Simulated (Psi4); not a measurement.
# HF/def2-TZVPP (density fitting, sweep point 8) run of CH6SSi2 (SMILES C[SiH]1[SiH2]S1)

Aim: a single-point energy of CH6SSi2. Input form: a Python script.

The calculation is run with Psi4 1.11.

## 1. Starting point

The species is CH6SSi2 (10 atoms), typed as a singlet with charge 0. As SMILES, `C[SiH]1[SiH2]S1`. Geometry: relaxed at PBE0-D4/def2-TZVP.

Bond lengths: C1–Si2 1.863 Å, Si2–Si3 2.246 Å, Si2–S4 2.154 Å, Si3–S4 2.156 Å, C1–H5 1.091 Å, C1–H6 1.093 Å, C1–H7 1.093 Å, Si2–H8 1.484 Å, Si3–H9 1.483 Å, Si3–H10 1.484 Å. Some angles: C1–Si2–Si3 124.2°, C1–Si2–S4 116.5°, Si3–Si2–S4 58.6°, Si2–Si3–S4 58.6°, Si2–S4–Si3 62.8°, C1–Si2–H8 112.2°, Si3–Si2–H8 119.9°, S4–Si2–H8 113.5°, Si2–C1–H5 110.6°, Si2–C1–H6 110.3°.

## 2. The energy at HF/def2-TZVPP (density fitting, sweep point 8)

Input file run.py:

```python
import psi4

psi4.set_memory('1600 MB')
psi4.set_num_threads(1)
psi4.core.set_output_file('psi4.out', False)

mol = psi4.geometry("""
C     -1.338900     0.779600    -0.768600
Si    -0.420200    -0.492300     0.235000
Si     1.740100    -0.316300     0.822400
S      1.114600    -1.600900    -0.791700
H     -0.641000     1.400600    -1.332000
H     -1.933200     1.422000    -0.113800
H     -2.015100     0.289100    -1.473100
H     -1.336300    -1.346400     1.031600
H      2.330900    -1.018700     1.986900
H      2.582200     0.832000     0.406300
symmetry c1
""")

psi4.set_options({
    'basis': 'def2-TZVPP',
    'scf_type': 'df',
    'guess': 'sadno',
})

energy_value, wavefunction = psi4.energy("scf", return_wfn=True)
print('E =', round(energy_value, 9))
for k, v in sorted(psi4.core.scalar_variables().items()):
    print(f'{k:45s} {v:18.10f}')
```

The run is started by

```bash
$ python run.py
```

psi4.out:

```text
=> Loading Basis Set <=

    Name: DEF2-TZVPP
    Role: ORBITAL
    Keyword: BASIS

         ---------------------------------------------------------
                                   SCF
                              RHF Reference
                        1 Threads,   1525 MiB Core
         ---------------------------------------------------------

  ==> Geometry <==

    Molecular point group: c1
    Full point group: C1

    Geometry (in Angstrom), charge = 0, multiplicity = 1:

       Center              X                  Y                   Z               Mass
    ------------   -----------------  -----------------  -----------------  -----------------
         C           -1.862388612663     1.372771406146    -0.726675800333    12.000000000000
         SI          -0.943688612663     0.100871406146     0.276924199667    27.976926534650
         SI           1.216611387337     0.276871406146     0.864324199667    27.976926534650
[... 6 lines of this table left out ...]
         H            2.058711387337     1.425171406146     0.448224199667     1.007825032230

  Running in c1 symmetry.

  Rotational constants: A =      0.17361  B =      0.08676  C =      0.06785 [cm^-1]
  Rotational constants: A =   5204.70777  B =   2601.13395  C =   2034.09544 [MHz]
  Nuclear repulsion =  272.095326217131799

  Charge       = 0
  Multiplicity = 1
  Electrons    = 56
  Nalpha       = 28
  Nbeta        = 28

  ==> Algorithm <==

  SCF Algorithm Type is DF.
  DIIS enabled.
  MOM disabled.
  Fractional occupation disabled.
  Guess Type is SADNO.
  Energy threshold   = 1.00e-06
  Density threshold  = 1.00e-06
  Integral threshold = 1.00e-12

  ==> Primary Basis <==

  Basis Set: DEF2-TZVPP
    Blend: DEF2-TZVPP
    Number of shells: 89
    Number of basis functions: 241
    Number of Cartesian functions: 270
    Spherical Harmonics?: true
    Max angular momentum: 3

   => Loading Basis Set <=

    Name: (DEF2-TZVPP AUX)
    Role: JKFIT
    Keyword: DF_BASIS_SCF

  ==> Integral Setup <==

  DFHelper Memory: AOs need 0.241 GiB; user supplied 1.118 GiB.
  SCF_SUBTYPE=INCORE selected. In-core MEM_DF algorithm will be used.
  Using in-core AOs.

  ==> MemDFJK: Density-Fitted J/K Matrices <==

    J tasked:                   Yes
    K tasked:                   Yes
    wK tasked:                   No
    Memory [MiB]:              1144
    Algorithm:                 Core
    Schwarz Cutoff:           1E-12
    Mask sparsity (%):       7.6720
    Fitting Condition:        1E-10

   => Auxiliary Basis Set <=

  Basis Set: (DEF2-TZVPP AUX)
    Blend: DEF2-UNIVERSAL-JKFIT
    Number of shells: 175
    Number of basis functions: 567
    Number of Cartesian functions: 674
    Spherical Harmonics?: true
    Max angular momentum: 4

  Minimum eigenvalue in the overlap matrix is 4.4913885798E-04.
  Reciprocal condition number of the overlap matrix is 6.0592200634E-05.
    Using symmetric orthogonalization.

  ==> Pre-Iterations <==

   -------------------------------------------------------
    Irrep   Nso     Nmo     Nalpha   Nbeta   Ndocc  Nsocc
   -------------------------------------------------------
     A        241     241      28      28      28       0
   -------------------------------------------------------
    Total     241     241      28      28      28       0
   -------------------------------------------------------

  ==> Iterations <==

                           Total Energy        Delta E     RMS |[F,P]|

   @DF-RHF iter   1: -1015.41507001971513   -1.01542e+03   7.30523e-03 ADIIS/DIIS
   @DF-RHF iter   2: -1016.62696545403310   -1.21190e+00   2.71285e-03 ADIIS/DIIS
   @DF-RHF iter   3: -1016.82042457820035   -1.93459e-01   7.46608e-04 ADIIS/DIIS
   @DF-RHF iter   4: -1016.84029783395476   -1.98733e-02   1.55624e-04 ADIIS/DIIS
   @DF-RHF iter   5: -1016.84189806935592   -1.60024e-03   5.21592e-05 DIIS
   @DF-RHF iter   6: -1016.84211289584698   -2.14826e-04   1.25745e-05 DIIS
   @DF-RHF iter   7: -1016.84212828749310   -1.53916e-05   4.02442e-06 DIIS
   @DF-RHF iter   8: -1016.84213021641017   -1.92892e-06   1.27341e-06 DIIS
   @DF-RHF iter   9: -1016.84213042890747   -2.12497e-07   4.29841e-07 DIIS
  Energy and wave function converged.

  ==> Post-Iterations <==

    Orbital Energies [Eh]
    ---------------------

    Doubly Occupied:

       1A    -91.924197     2A    -68.792682     3A    -68.792651
       4A    -11.222689     5A     -8.931029     6A     -6.611965
       7A     -6.611355     8A     -6.610911     9A     -6.141340
[... 5 lines of this table left out ...]
      25A     -0.474109    26A     -0.424012    27A     -0.363770
      28A     -0.341256

    Virtual:

      29A      0.107656    30A      0.113973    31A      0.120450
      32A      0.141174    33A      0.149830    34A      0.161886
      35A      0.201461    36A      0.204357    37A      0.223162
[... 67 lines of this table left out ...]
     239A     12.518222   240A     19.432641   241A     24.503129

    Final Occupation by Irrep:
              A
    DOCC [    28 ]
    NA   [    28 ]
    NB   [    28 ]

  @DF-RHF Final Energy: -1016.84213042890747

   => Energetics <=

    Nuclear Repulsion Energy =            272.0953262171317988
    One-Electron Energy =               -1949.3009579428673987
    Two-Electron Energy =                 660.3635012968281899
    Total Energy =                      -1016.8421304289074669

Computation Completed

Properties will be evaluated at   0.000000,   0.000000,   0.000000 [a0]

Properties computed using the SCF density matrix

 Multipole Moments:

 ------------------------------------------------------------------------------------
     Multipole            Electronic (a.u.)      Nuclear  (a.u.)        Total (a.u.)
 ------------------------------------------------------------------------------------

 L = 1.  Multiply by 2.5417464519 to convert [e a0] to [Debye]
 Dipole X            :          3.4213650           -3.8721666           -0.4508016
 Dipole Y            :         -4.0906082            4.7980123            0.7074040
 Dipole Z            :         -0.3614629            0.7151766            0.3537138
 Magnitude           :                                                    0.9103603

 ------------------------------------------------------------------------------------

	total time  =          4 seconds =       0.07 minutes
```

Standard output:

```text
E = -1016.842130429
CURRENT ENERGY                                  -1016.8421304289
CURRENT REFERENCE ENERGY                        -1016.8421304289
DD SOLVATION ENERGY                                 0.0000000000
HF KINETIC ENERGY                                1016.8628404960
HF POTENTIAL ENERGY                             -2033.7049709249
HF TOTAL ENERGY                                 -1016.8421304289
HF VIRIAL RATIO                                     1.9999796334
NUCLEAR REPULSION ENERGY                          272.0953262171
ONE-ELECTRON ENERGY                             -1949.3009579429
PCM POLARIZATION ENERGY                             0.0000000000
PE ENERGY                                           0.0000000000
SCF ITERATION ENERGY                            -1016.8421304289
SCF ITERATIONS                                      9.0000000000
SCF TOTAL ENERGY                                -1016.8421304289
TWO-ELECTRON ENERGY                               660.3635012968
```

Run time: 4.8 s. Hardware: 1 thread of Intel Xeon Platinum 8488C (Sapphire Rapids), shared host; peak memory 0.51 GiB.

## 3. What came out

Level: HF/def2-TZVPP (density fitting, sweep point 8).

| quantity | value |
| --- | --- |
| total energy | -1016.84213 Eh |
| dipole moment | 2.31 D |
| HOMO energy | -9.29 eV |
| LUMO energy | 2.93 eV |
| HOMO–LUMO gap | 12.22 eV |
